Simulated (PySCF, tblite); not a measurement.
# C7H14S: protonation

What do calculations give for the protonation of C7H14S (`CSC1CCCCC1`)?

Computed with tblite 0.8.0 and PySCF 2.14.0 and routines of our own; the level stands in each step. Atoms count from 0.

## (1) The starting structure

22 atoms, charge 0, multiplicity 1; geometry from: start built from the parent or by distance geometry.

## (2) Relaxing the molecule with GFN2-xTB

What the job is given:

```
{"job": {"kind": "relax", "xc": "GFN2-xTB", "basis": "xTB"}, "charge": 0, "multiplicity": 1}
C      3.346100    -0.302600     0.227100
S      2.115900    -0.871000    -1.010300
C      0.651600     0.003900    -0.399700
C      0.102800    -0.571900     0.885400
C     -1.196700     0.087900     1.354200
C     -2.262600     0.046500     0.236500
C     -1.726800     0.640600    -1.072300
C     -0.421700    -0.038100    -1.499000
H      3.109000    -0.698200     1.223400
H      4.314900    -0.653200    -0.047500
H      3.341700     0.791900     0.255200
H      0.901200     1.054400    -0.243700
H     -0.092100    -1.659600     0.803100
H      0.847800    -0.476600     1.701900
H     -0.994300     1.152500     1.610000
H     -1.584800    -0.395600     2.265700
H     -2.562400    -0.984200     0.083100
H     -3.144300     0.590100     0.564200
H     -2.488500     0.533300    -1.835800
H     -1.539200     1.712500    -0.925600
H     -0.077400     0.456200    -2.410400
H     -0.661000    -1.084800    -1.767100
```

The run is started by

```sh
OMP_NUM_THREADS=1 python redox_run.py task.json out
```

The driver reads the jobs from task.json and runs them one after another.

The program printed:

```text
step      E/eV     max force
  0    -690.77768    1.419
  1    -690.85475    0.607
  2    -690.87231    0.249
  3    -690.88070    0.197
  4    -690.88428    0.180
  5    -690.88813    0.125
  6    -690.89062    0.110
  7    -690.89257    0.109
  8    -690.89408    0.102
  9    -690.89538    0.080
 10    -690.89633    0.076
 11    -690.89709    0.086
 12    -690.89784    0.096
 13    -690.89860    0.071
 14    -690.89924    0.056
 15    -690.89969    0.050
 16    -690.90002    0.066
 17    -690.90034    0.055
 18    -690.90065    0.038
 19    -690.90092    0.034
 20    -690.90115    0.037
 21    -690.90134    0.034
 22    -690.90148    0.025
 23    -690.90158    0.020
 24    -690.90165    0.020
 25    -690.90173    0.025
 26    -690.90179    0.018
 27    -690.90185    0.014
 28    -690.90189    0.011
 29    -690.90193    0.015
 30    -690.90196    0.015
 31    -690.90199    0.012
 32    -690.90202    0.012
 33    -690.90205    0.011
 34    -690.90209    0.015
 35    -690.90212    0.014
 36    -690.90215    0.011
 37    -690.90217    0.010
 38    -690.90220    0.012
 39    -690.90223    0.015
 40    -690.90225    0.015
 41    -690.90228    0.016
 42    -690.90232    0.018
 43    -690.90238    0.019
 44    -690.90244    0.019
 45    -690.90250    0.019
 46    -690.90257    0.017
 47    -690.90265    0.021
 48    -690.90273    0.019
 49    -690.90279    0.017
 50    -690.90283    0.015
 51    -690.90286    0.012
 52    -690.90289    0.012
 53    -690.90292    0.010
 54    -690.90294    0.013
 55    -690.90296    0.012
 56    -690.90298    0.013
 57    -690.90302    0.017
 58    -690.90307    0.017
 59    -690.90311    0.017
 60    -690.90315    0.016
 61    -690.90318    0.012
 62    -690.90321    0.016
 63    -690.90324    0.014
 64    -690.90327    0.015
 65    -690.90329    0.014
 66    -690.90332    0.011
 67    -690.90334    0.012
 68    -690.90337    0.012
 69    -690.90339    0.012
 70    -690.90343    0.012
 71    -690.90346    0.015
 72    -690.90350    0.016
 73    -690.90352    0.009
```

Relaxation path: (not every step is listed)

```tsv
step	energy from step 0 (eV)	largest force (eV/Å)
0	0.0000	1.4192
1	-0.0771	0.6071
2	-0.0946	0.2487
3	-0.1030	0.1972
4	-0.1066	0.1798
5	-0.1105	0.1253
6	-0.1129	0.1098
7	-0.1149	0.1086
8	-0.1164	0.1022
14	-0.1216	0.0565
20	-0.1235	0.0371
26	-0.1241	0.0179
32	-0.1243	0.0122
38	-0.1245	0.0116
44	-0.1248	0.0188
50	-0.1251	0.0153
56	-0.1253	0.0128
62	-0.1255	0.0155
68	-0.1257	0.0120
69	-0.1257	0.0116
70	-0.1257	0.0122
71	-0.1258	0.0154
72	-0.1258	0.0160
73	-0.1258	0.0091
```

Distances of close pairs at the start and the end, largest changes first:

```tsv
bond	before (Å)	after (Å)	change (Å)
S1–C2	1.812	1.839	+0.028
C4–H14	1.113	1.093	-0.020
C4–C5	1.545	1.525	-0.020
C0–S1	1.835	1.816	-0.019
C0–H9	1.066	1.085	+0.019
C3–H13	1.109	1.092	-0.017
C3–H12	1.108	1.092	-0.016
C7–H21	1.107	1.092	-0.014
```

The end geometry stands in the next job.

## (3) Infrared spectrum with GFN2-xTB

What the job is given:

```
{"job": {"kind": "ir", "xc": "GFN2-xTB", "basis": "xTB"}, "charge": 0, "multiplicity": 1}
C      3.345405    -0.239822     0.209572
S      2.112593    -0.908213    -0.943675
C      0.608740    -0.020214    -0.366586
C      0.056521    -0.635964     0.911138
C     -1.210645     0.098696     1.343777
C     -2.258952     0.057532     0.236557
C     -1.700391     0.664476    -1.046593
C     -0.432307    -0.068297    -1.477220
H      3.150217    -0.598178     1.216412
H      4.311434    -0.599578    -0.128761
H      3.321780     0.846072     0.176504
H      0.917225     1.014771    -0.188622
H     -0.170867    -1.688087     0.725577
H      0.801132    -0.588654     1.708907
H     -0.965472     1.138998     1.572459
H     -1.606431    -0.359282     2.252434
H     -2.547854    -0.979061     0.050391
H     -3.150827     0.603902     0.549635
H     -2.444902     0.607585    -1.842730
H     -1.469595     1.719284    -0.878950
H     -0.023261     0.380586    -2.384312
H     -0.664365    -1.112587    -1.697613
```

The program printed:

```text
mode    cm-1     km/mol
  1      42.5      3.13
  2     106.7      1.55
  3     140.1      0.61
  4     184.1      1.83
  5     224.4      0.22
  6     265.0      0.95
  7     313.9      0.29
  8     344.8      0.12
  9     428.1      0.15
 10     431.9      0.38
 11     518.7      1.75
 12     731.9      9.53
 13     754.3      1.27
 14     820.5      0.24
 15     867.1      0.16
 16     893.6      2.60
 17     930.2      6.97
 18     933.4      1.16
 19     941.2      0.74
 20     945.5      9.67
 21     972.2      1.99
 22     993.5      8.13
 23    1064.8      0.07
 24    1088.9      0.15
 25    1105.5      0.49
 26    1133.4      3.81
 27    1140.3      0.03
 28    1193.5      0.86
 29    1205.0     13.98
 30    1243.1      2.48
 31    1244.4      2.10
 32    1255.6      2.60
 33    1291.1      0.77
 34    1317.7      2.38
 35    1336.4      1.68
 36    1339.3      0.73
 37    1343.8      2.12
 38    1352.8      4.96
 39    1356.3      0.11
 40    1448.8      6.76
 41    1456.7      5.26
 42    1482.1      0.22
 43    1486.0      0.48
 44    1490.1      0.53
 45    1492.8      1.42
 46    1504.0      0.04
 47    2918.0     20.55
 48    2960.8     13.63
 49    2963.6     14.65
 50    2969.2     21.60
 51    2973.2      8.72
 52    2977.2     13.87
 53    2982.4     21.07
 54    2983.9     49.76
 55    2987.9    161.60
 56    2989.3    101.90
 57    2991.5     55.79
 58    3018.6     10.66
 59    3022.1     14.19
 60    3060.7      4.92
ZPE 514.120  H(298)-E 540.586  G(298)-E 425.426 kJ/mol  S 386.25 J/(mol K)
```

The strongest bands and the atoms that carry them (share of the mass-weighted mode):

```tsv
cm⁻¹	km/mol	atoms
2918	20.6	H11 92 %
2964	14.7	H19 56 %, H16 14 %
2969	21.6	H13 60 %, H12 12 %
2982	21.1	H18 25 %, H12 24 %, H15 11 %
2984	49.8	H15 22 %, H13 20 %, H16 18 %, H12 13 %
2988	161.6	H12 22 %, H21 21 %, H19 17 %, H18 11 %
2989	101.9	H16 24 %, H17 20 %, H20 19 %, H15 16 %
2992	55.8	H20 31 %, H18 28 %, H21 18 %
```

## (4) Geometry optimisation at PBE0-D3(BJ)/def2-SVP

Settings changed since step 3:

```diff
@@ -1,2 +1,2 @@
-{"job": {"kind": "ir", "xc": "GFN2-xTB", "basis": "xTB"}, "charge": 0, "multiplicity": 1}
+{"job": {"xc": "PBE0", "basis": "def2-SVP", "d3": "d3bj", "grid": 1, "kind": "geom"}, "charge": 0, "multiplicity": 1}
 C      3.345405    -0.239822     0.209572
```

The program printed:

```text
step   0  E = -672.60306552  max force = 0.016355
step   1  E = -672.60542393  max force = 0.003261
step   2  E = -672.60550229  max force = 0.000411
step   3  E = -672.60551720  max force = 0.000358
optimisation converged
```

It took 34 s on 1 thread of AMD EPYC 9R45, shared host; peak memory 0.85 GiB.

Step by step:

```tsv
step	energy from step 0 (eV)	largest force component (eV/Å)
0	0.0000	0.8410
1	-0.0642	0.1677
2	-0.0663	0.0211
3	-0.0667	0.0184
```

Close pairs (by a distance rule), those that changed most:

```tsv
bond	before (Å)	after (Å)	change (Å)
S1–C2	1.839	1.822	-0.017
C0–H10	1.087	1.101	+0.014
C0–H9	1.085	1.099	+0.014
C0–H8	1.086	1.100	+0.014
C7–H21	1.092	1.105	+0.013
C5–H16	1.092	1.105	+0.013
C6–H19	1.093	1.105	+0.012
C0–S1	1.816	1.803	-0.012
```

The next job starts from the end point, and lists it.

```tsv
at the end point	value
point group (found at 0.08 Å tolerance)	C1
rotational constants (GHz, main isotopes)	3.478, 1.021, 0.855
dipole moment (D)	1.60
```

## (5) Harmonic vibrations (C7H14S): PBE0-D3(BJ)/def2-SVP

What the job is given:

```
{"job": {"xc": "PBE0", "basis": "def2-SVP", "d3": "d3bj", "grid": 2, "kind": "hessian"}, "charge": 0, "multiplicity": 1}
C      3.322193    -0.368776     0.222731
S      2.099813    -0.877578    -1.001729
C      0.622056    -0.001985    -0.392980
C      0.077327    -0.579054     0.910412
C     -1.198657     0.137189     1.346735
C     -2.257816     0.102767     0.250378
C     -1.715055     0.668726    -1.057602
C     -0.436619    -0.042274    -1.492282
H      3.100729    -0.761823     1.226001
H      4.288043    -0.779323    -0.103067
H      3.407543     0.727845     0.268004
H      0.916098     1.051457    -0.230088
H     -0.127378    -1.652220     0.751617
H      0.838111    -0.519351     1.704840
H     -0.962100     1.188429     1.592180
H     -1.586034    -0.315795     2.273605
H     -2.576400    -0.942694     0.088299
H     -3.157145     0.656437     0.564870
H     -2.472726     0.597272    -1.854417
H     -1.503180     1.745318    -0.927676
H     -0.031708     0.406357    -2.413037
H     -0.661945    -1.098246    -1.728058
```

The program printed:

```text
coarse grid: 17912 points
cycle   1  E = -672.4856513970  dE =  6.732e-01  |g| = 3.627e-01  |ddm| = 4.661e+00
cycle   2  E = -672.4833209081  dE =  2.330e-03  |g| = 4.010e-01  |ddm| = 9.716e-01
cycle   3  E = -672.5255340322  dE = -4.221e-02  |g| = 5.148e-02  |ddm| = 4.623e-01
cycle   4  E = -672.5260981093  dE = -5.641e-04  |g| = 2.147e-02  |ddm| = 1.216e-01
cycle   5  E = -672.5262102888  dE = -1.122e-04  |g| = 7.161e-03  |ddm| = 3.915e-02
cycle   6  E = -672.5262231161  dE = -1.283e-05  |g| = 1.497e-03  |ddm| = 1.028e-02
cycle   7  E = -672.5262237063  dE = -5.902e-07  |g| = 2.481e-04  |ddm| = 2.642e-03
final grid: 165416 points
cycle   8  E = -672.6054948668  dE = -4.219e-05  |g| = 1.023e-02  |ddm| = 4.235e-02
cycle   9  E = -672.6054749021  dE =  1.996e-05  |g| = 1.348e-02  |ddm| = 2.625e-02
cycle  10  E = -672.6055224750  dE = -4.757e-05  |g| = 9.124e-04  |ddm| = 1.616e-02
cycle  11  E = -672.6055226680  dE = -1.930e-07  |g| = 2.922e-04  |ddm| = 1.613e-03
cycle  12  E = -672.6055226898  dE = -2.181e-08  |g| = 5.128e-05  |ddm| = 3.887e-04
cycle  13  E = -672.6055226905  dE = -6.501e-10  |g| = 1.734e-05  |ddm| = 1.074e-04
cycle  14  E = -672.6055226905  dE = -7.867e-11  |g| = 2.950e-06  |ddm| = 2.696e-05
converged SCF energy = -672.6055226905

mode    cm-1
  1      56.4
  2     115.5
  3     154.8
  4     186.8
  5     235.2
  6     293.6
  7     328.5
  8     361.9
  9     439.8
 10     446.8
 11     511.1
 12     745.9
 13     768.3
 14     796.3
 15     853.1
 16     866.9
 17     904.1
 18     916.8
 19     938.3
 20     960.5
 21     973.7
 22    1025.0
 23    1056.8
 24    1065.8
 25    1091.5
 26    1136.0
 27    1143.1
 28    1206.3
 29    1219.0
 30    1275.8
 31    1284.0
 32    1291.4
 33    1313.0
 34    1333.5
 35    1353.7
 36    1372.8
 37    1377.7
 38    1383.2
 39    1386.3
 40    1437.6
 41    1449.0
 42    1454.6
 43    1456.4
 44    1459.4
 45    1462.8
 46    1478.5
 47    3039.5
 48    3044.6
 49    3045.4
 50    3047.8
 51    3050.3
 52    3053.0
 53    3058.2
 54    3107.5
 55    3108.9
 56    3112.8
 57    3117.7
 58    3119.9
 59    3156.4
 60    3178.0
ZPE 524.009  H(298)-E 549.999  G(298)-E 436.028 kJ/mol  S 382.26 J/(mol K)
```

Run time: 10 min. Hardware: 1 thread of AMD EPYC 9R45, shared host; peak memory 3 GiB.

Zero-point energy 524.01 kJ/mol (xTB gave 514.12).

## (6) Single point (C₇H₁₄S): wB97X-D3(BJ)/def2-TZVP

Geometry: PBE0-D3(BJ)/def2-SVP.

Settings changed since step 5:

```diff
@@ -1,2 +1,2 @@
-{"job": {"xc": "PBE0", "basis": "def2-SVP", "d3": "d3bj", "grid": 2, "kind": "hessian"}, "charge": 0, "multiplicity": 1}
+{"job": {"kind": "sp", "xc": "wB97X", "basis": "def2-TZVP", "d3": "d3bj", "grid": 2}, "charge": 0, "multiplicity": 1}
 C      3.322193    -0.368776     0.222731
```

The program printed:

```text
coarse grid: 17912 points
cycle   1  E = -673.6590719920  dE =  1.204e+00  |g| = 3.032e-01  |ddm| = 3.255e+00
cycle   2  E = -673.6850574784  dE = -2.599e-02  |g| = 1.682e-01  |ddm| = 6.037e-01
cycle   3  E = -673.6913120239  dE = -6.255e-03  |g| = 5.158e-02  |ddm| = 2.003e-01
cycle   4  E = -673.6920312090  dE = -7.192e-04  |g| = 1.053e-02  |ddm| = 6.434e-02
cycle   5  E = -673.6920675016  dE = -3.629e-05  |g| = 4.228e-03  |ddm| = 1.991e-02
cycle   6  E = -673.6920728794  dE = -5.378e-06  |g| = 1.236e-03  |ddm| = 8.432e-03
final grid: 165416 points
cycle   7  E = -673.6739623351  dE = -7.893e-05  |g| = 4.270e-03  |ddm| = 6.123e-02
cycle   8  E = -673.6739642336  dE = -1.898e-06  |g| = 3.468e-03  |ddm| = 9.102e-03
cycle   9  E = -673.6739669626  dE = -2.729e-06  |g| = 3.763e-04  |ddm| = 2.760e-03
cycle  10  E = -673.6739670088  dE = -4.615e-08  |g| = 1.589e-04  |ddm| = 1.041e-03
cycle  11  E = -673.6739670156  dE = -6.851e-09  |g| = 4.318e-05  |ddm| = 2.235e-04
converged SCF energy = -673.6739670156
```

Wall time 20 s (1 thread of AMD EPYC 9R45, shared host); peak memory 1.6 GiB.

## (7) Relaxing the molecule with GFN2-xTB

This step treats C₇H₁₅S+, `C[SH+]C1CCCCC1`.

What the job is given:

```
{"job": {"kind": "relax", "xc": "GFN2-xTB", "basis": "xTB"}, "charge": 1, "multiplicity": 1}
C      3.338400    -0.374900     0.217400
S      2.089100    -0.868900    -1.024700
C      0.639500    -0.009600    -0.389800
C      0.074800    -0.564400     0.889800
C     -1.201900     0.133300     1.358100
C     -2.268800     0.101000     0.241600
C     -1.714600     0.674600    -1.068600
C     -0.425200    -0.033300    -1.487300
H      3.109700    -0.768700     1.224800
H      4.278700    -0.782000    -0.097800
H      3.400600     0.723900     0.261100
H      0.907600     1.044700    -0.230200
H     -0.138600    -1.649900     0.768200
H      0.845500    -0.521300     1.696000
H     -0.969600     1.205400     1.592700
H     -1.592400    -0.313900     2.294600
H     -2.575200    -0.936500     0.091300
H     -3.160700     0.645000     0.561400
H     -2.474800     0.603100    -1.846000
H     -1.493900     1.748200    -0.918800
H     -0.039300     0.418900    -2.407900
H     -0.664900    -1.093400    -1.728800
H      2.392100    -1.628900    -2.092500
```

The program printed:

```text
step      E/eV     max force
  0    -690.80302    3.182
  1    -691.04136    1.746
  2    -691.15777    0.877
  3    -691.23234    1.335
  4    -691.35480    2.023
  5    -691.41056    2.852
  6    -691.59609    2.007
  7    -691.87240    1.720
  8    -692.18771    0.864
  9    -692.24335    0.832
 10    -692.37603    0.689
 11    -692.44405    0.610
 12    -692.53346    0.687
 13    -692.58160    0.450
 14    -692.62254    0.370
 15    -692.64321    0.364
 16    -692.65556    0.297
 17    -692.66547    0.257
 18    -692.67720    0.209
 19    -692.68680    0.349
 20    -692.69859    0.373
 21    -692.71209    0.267
 22    -692.72571    0.249
 23    -692.73834    0.299
 24    -692.74916    0.387
 25    -692.75760    0.293
 26    -692.76280    0.126
 27    -692.76541    0.122
 28    -692.76741    0.139
 29    -692.76963    0.130
 30    -692.77156    0.095
 31    -692.77280    0.082
 32    -692.77354    0.072
 33    -692.77414    0.062
 34    -692.77476    0.056
 35    -692.77542    0.057
 36    -692.77616    0.066
 37    -692.77697    0.065
 38    -692.77765    0.047
 39    -692.77812    0.046
 40    -692.77847    0.046
 41    -692.77884    0.051
 42    -692.77925    0.048
 43    -692.77957    0.039
 44    -692.77978    0.030
 45    -692.77998    0.032
 46    -692.78026    0.040
 47    -692.78058    0.041
 48    -692.78085    0.040
 49    -692.78104    0.036
 50    -692.78118    0.030
 51    -692.78130    0.025
 52    -692.78138    0.020
 53    -692.78143    0.017
 54    -692.78147    0.016
 55    -692.78153    0.018
 56    -692.78159    0.020
 57    -692.78164    0.022
 58    -692.78169    0.019
 59    -692.78175    0.019
 60    -692.78181    0.022
 61    -692.78187    0.017
 62    -692.78192    0.018
 63    -692.78197    0.018
 64    -692.78203    0.020
 65    -692.78209    0.019
 66    -692.78214    0.017
 67    -692.78219    0.018
 68    -692.78225    0.021
 69    -692.78233    0.029
 70    -692.78241    0.025
 71    -692.78245    0.012
 72    -692.78248    0.011
 73    -692.78251    0.013
 74    -692.78255    0.018
 75    -692.78258    0.016
 76    -692.78261    0.012
 77    -692.78264    0.013
 78    -692.78269    0.018
 79    -692.78274    0.022
 80    -692.78281    0.020
 81    -692.78286    0.014
 82    -692.78291    0.012
 83    -692.78293    0.011
 84    -692.78295    0.009
```

Along the way: (not every step is listed)

```tsv
step	energy from step 0 (eV)	largest force (eV/Å)
0	0.0000	3.1818
1	-0.2383	1.7461
2	-0.3548	0.8773
3	-0.4293	1.3350
4	-0.5518	2.0233
5	-0.6075	2.8518
6	-0.7931	2.0069
7	-1.0694	1.7197
8	-1.3847	0.8643
15	-1.8402	0.3637
22	-1.9227	0.2493
29	-1.9666	0.1296
36	-1.9731	0.0658
43	-1.9766	0.0392
50	-1.9782	0.0298
57	-1.9786	0.0221
64	-1.9790	0.0198
71	-1.9794	0.0117
78	-1.9797	0.0177
79	-1.9797	0.0220
80	-1.9798	0.0201
81	-1.9798	0.0136
82	-1.9799	0.0122
83	-1.9799	0.0110
84	-1.9799	0.0087
```

Distances of close pairs at the start and the end, largest changes first:

```tsv
bond	before (Å)	after (Å)	change (Å)
S1–C2	1.801	1.874	+0.073
C4–H14	1.122	1.092	-0.030
C3–H13	1.116	1.091	-0.025
C7–H21	1.113	1.092	-0.022
C3–H12	1.113	1.092	-0.021
C4–C5	1.545	1.524	-0.020
C4–H15	1.109	1.089	-0.019
C0–H8	1.106	1.087	-0.019
```

The next job starts from the end point, and lists it.

## (8) Harmonic vibrations with GFN2-xTB

What the job is given:

```
{"job": {"kind": "ir", "xc": "GFN2-xTB", "basis": "xTB"}, "charge": 1, "multiplicity": 1}
C      3.390419    -0.434875     0.162330
S      2.058352    -1.161799    -0.835226
C      0.579639    -0.116703    -0.352398
C      0.011795    -0.653175     0.950560
C     -1.212435     0.181865     1.339587
C     -2.258978     0.141997     0.231910
C     -1.666405     0.650671    -1.077179
C     -0.442921    -0.181647    -1.474760
H      3.252108    -0.758795     1.190360
H      4.336701    -0.821381    -0.206544
H      3.374878     0.648716     0.100119
H      0.954396     0.901579    -0.224094
H     -0.291075    -1.693669     0.818653
H      0.751708    -0.606859     1.751361
H     -0.907951     1.214244     1.522055
H     -1.630333    -0.211342     2.265728
H     -2.616136    -0.880721     0.100019
H     -3.112242     0.758979     0.510625
H     -2.406935     0.591582    -1.874116
H     -1.375443     1.697193    -0.968487
H     -0.026095     0.205679    -2.406741
H     -0.749670    -1.216740    -1.636597
H      2.343013    -0.502243    -1.982624
```

The program printed:

```text
mode    cm-1     km/mol
  1      41.5      1.44
  2     100.4      1.10
  3     139.7      0.06
  4     178.7      1.11
  5     223.5      0.05
  6     248.3      1.22
  7     294.7      0.14
  8     334.1      0.54
  9     422.4      0.55
 10     424.0      1.61
 11     512.8      2.49
 12     686.1     12.29
 13     710.7     11.32
 14     739.6     12.73
 15     777.3      6.33
 16     821.0      0.13
 17     851.1      2.63
 18     893.1      1.18
 19     924.5      1.57
 20     929.6     10.12
 21     939.5     14.70
 22     970.3      1.77
 23     985.9     20.84
 24    1000.6     13.18
 25    1057.7      0.27
 26    1078.8     10.10
 27    1098.2      0.02
 28    1121.6      9.04
 29    1132.6      0.42
 30    1185.2     21.12
 31    1191.9      3.19
 32    1231.0     10.51
 33    1237.0      2.17
 34    1244.7      2.80
 35    1280.5      3.06
 36    1315.2      0.67
 37    1319.7     12.96
 38    1322.2      8.53
 39    1326.6      0.07
 40    1347.1      4.95
 41    1355.7      0.25
 42    1402.8     19.08
 43    1418.5     24.69
 44    1468.3      0.18
 45    1477.4      4.41
 46    1478.4      3.98
 47    1482.0      9.15
 48    1492.8      0.78
 49    2277.0     71.83
 50    2951.7      2.67
 51    2978.7     15.89
 52    2981.9      1.81
 53    2984.7      9.38
 54    2989.1     13.74
 55    2993.8      5.54
 56    2995.6      3.20
 57    3003.2    106.21
 58    3014.7      1.67
 59    3017.7     27.59
 60    3024.1     22.82
 61    3047.9      7.99
 62    3055.9      6.82
 63    3063.0      3.45
ZPE 535.894  H(298)-E 563.225  G(298)-E 446.601 kJ/mol  S 391.16 J/(mol K)
```

The strongest bands and the atoms that carry them (share of the mass-weighted mode):

```tsv
cm⁻¹	km/mol	atoms
986	20.8	C7 13 %, C3 13 %, C4 11 %, C6 11 %
1185	21.1	H11 37 %
1403	19.1	H10 52 %, H8 21 %, H9 21 %
1418	24.7	H8 43 %, H9 41 %, H10 11 %
2277	71.8	H22 97 %
3003	106.2	H16 33 %, H19 17 %, H14 16 %, H21 13 %
3018	27.6	H15 47 %, H18 41 %
3024	22.8	H17 73 %
```

## (9) Relaxing the molecule at PBE0-D3(BJ)/def2-SVP

This step treats C₇H₁₅S+, `C[SH+]C1CCCCC1`.

Settings changed since step 8:

```diff
@@ -1,2 +1,2 @@
-{"job": {"kind": "ir", "xc": "GFN2-xTB", "basis": "xTB"}, "charge": 1, "multiplicity": 1}
+{"job": {"xc": "PBE0", "basis": "def2-SVP", "d3": "d3bj", "grid": 1, "kind": "geom"}, "charge": 1, "multiplicity": 1}
 C      3.390419    -0.434875     0.162330
```

The program printed:

```text
step   0  E = -672.94159781  max force = 0.012828
step   1  E = -672.94423494  max force = 0.002540
step   2  E = -672.94433459  max force = 0.000583
step   3  E = -672.94434928  max force = 0.000204
optimisation converged
```

Wall time 37 s (1 thread of AMD EPYC 9R45, shared host); peak memory 0.9 GiB.

The steps of the relaxation:

```tsv
step	energy from step 0 (eV)	largest force component (eV/Å)
0	0.0000	0.6596
1	-0.0718	0.1306
2	-0.0745	0.0300
3	-0.0749	0.0105
```

Distances of close pairs at the start and the end, largest changes first:

```tsv
bond	before (Å)	after (Å)	change (Å)
S1–C2	1.874	1.846	-0.028
C0–S1	1.816	1.802	-0.014
C5–H16	1.091	1.104	+0.013
C3–H12	1.092	1.104	+0.013
C7–H21	1.092	1.104	+0.013
C4–H14	1.092	1.104	+0.012
C6–H19	1.092	1.104	+0.012
C0–H9	1.087	1.099	+0.012
```

The final coordinates are the input of the step that follows.

```tsv
at the end point	value
point group (found at 0.08 Å tolerance)	C1
rotational constants (GHz, main isotopes)	3.454, 1.001, 0.841
```

(Continued in part 2 of 2.)
